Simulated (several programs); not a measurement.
What each method gives for AgF (zincblende)

Zincblende AgF, relaxed with r2SCAN in the unnamed code, was computed with several methods. The symmetry is F-43m (No. 216, cubic); a = 5.348 Å in the conventional setting, 19.12 Å³ an atom. Ag is surrounded by 4 F at 2.32 Å; F is surrounded by 4 Ag at 2.32 Å. Note: simulated data, non-magnetic, for a generated structure that need not be the stable one.

```yaml
crystal:
  lattice:
    - [0.00000, 2.67418, 2.67418]
    - [2.67418, 0.00000, 2.67418]
    - [2.67418, 2.67418, 0.00000]
  atoms:
    - { symbol: Ag, position: [0.00000, 0.00000, 0.00000] }
    - { symbol: F, position: [0.25000, 0.25000, 0.25000] }
```

Gaps and times are for a single point on this cell; volume and bulk modulus come from each method's own relaxation or energy curve at fixed shape. Times are rough, from shared hosts (Arm Neoverse V1; Arm Neoverse V2). A star marks a curve whose lowest point is an end point. PM6 (MOPAC), PM7 (MOPAC), GFN1-xTB (tblite), GFN2-xTB (tblite) treat a cluster of cells at its zone centre, which samples few k points: where these miss a band edge, the gap comes out too large for that reason alone. Gaps from k meshes are read at a limited set of points (mesh, symmetry points, PBE's band edges), so each method's own least gap may be somewhat smaller. xTB and the PM methods were fitted mostly to molecules, and can miss a solid's gap by electronvolts. Minimal bases can be far off for gaps. Times of the plane-wave ladder aren't listed, since it ran on unlike processors and cards. GLLB-SC's gap includes the derivative discontinuity. d marks a direct gap, i an indirect one (no mark: not told apart), a dash a value that wasn't computed or didn't pass its checks.

| method | kind | gap (eV) | own volume (Å³/atom) | bulk modulus (GPa) | atoms computed | processor time |
| --- | --- | --- | --- | --- | --- | --- |
| PBEsol | semilocal | – | 18.84 | – | 2 | – |
| light PBE (260 eV and a coarse mesh) | light plane-wave | 0.07 d | – | – | 2 | 0.83 s |
| GFN1-xTB (tblite) | tight binding | 2.03 | 20.18 | 50 | cluster | – |
| LDA | semilocal | 0 | 17.56 | – | 2 | – |
| PBE | semilocal | 0.07 d | 20.42 | 39 | 2 | – |
| GFN2-xTB (tblite) | tight binding | 0.26 | – | – | cluster | – |
| r2SCAN | semilocal | 0.41 d | 19.12 | 50 | 2 | – |
| PM7 (MOPAC) | semi-empirical | 2.98 | – | – | cluster | – |
| GLLB-SC (GPAW) | model potential | 2.01 | – | – | 2 | – |
| PBE+SOC | semilocal | 0.07 i | – | – | 2 | – |
| PBE/SZV (CP2K) | small basis | 0.04 d | 21.12* | 40* | 2 | – |
| PBE/single zeta (GPAW) | small basis | 0 | – | – | 2 | – |
| PBE/DZVP (CP2K) | small basis | 0.05 d | 20.64 | 36 | 2 | – |
| PBE0 | hybrid | 2.64 d | – | – | 2 | – |
| HSE06 | hybrid | 1.89 d | 20.11 | – | 2 | – |
| HSE06+SOC | hybrid | 1.73 d | – | – | 2 | – |
| PM6 (MOPAC) | semi-empirical | 2.01 | – | – | cluster | – |

HSE06 is only a yardstick of convenience, and nearness to it can be luck.

Volumes against r2SCAN's: PBEsol -1.5 %, GFN1-xTB (tblite) +5.5 %, LDA -8.2 %, PBE +6.8 %, PBE/DZVP (CP2K) +7.9 %, HSE06 +5.2 %.

Only the rows marked +SOC include spin-orbit coupling.
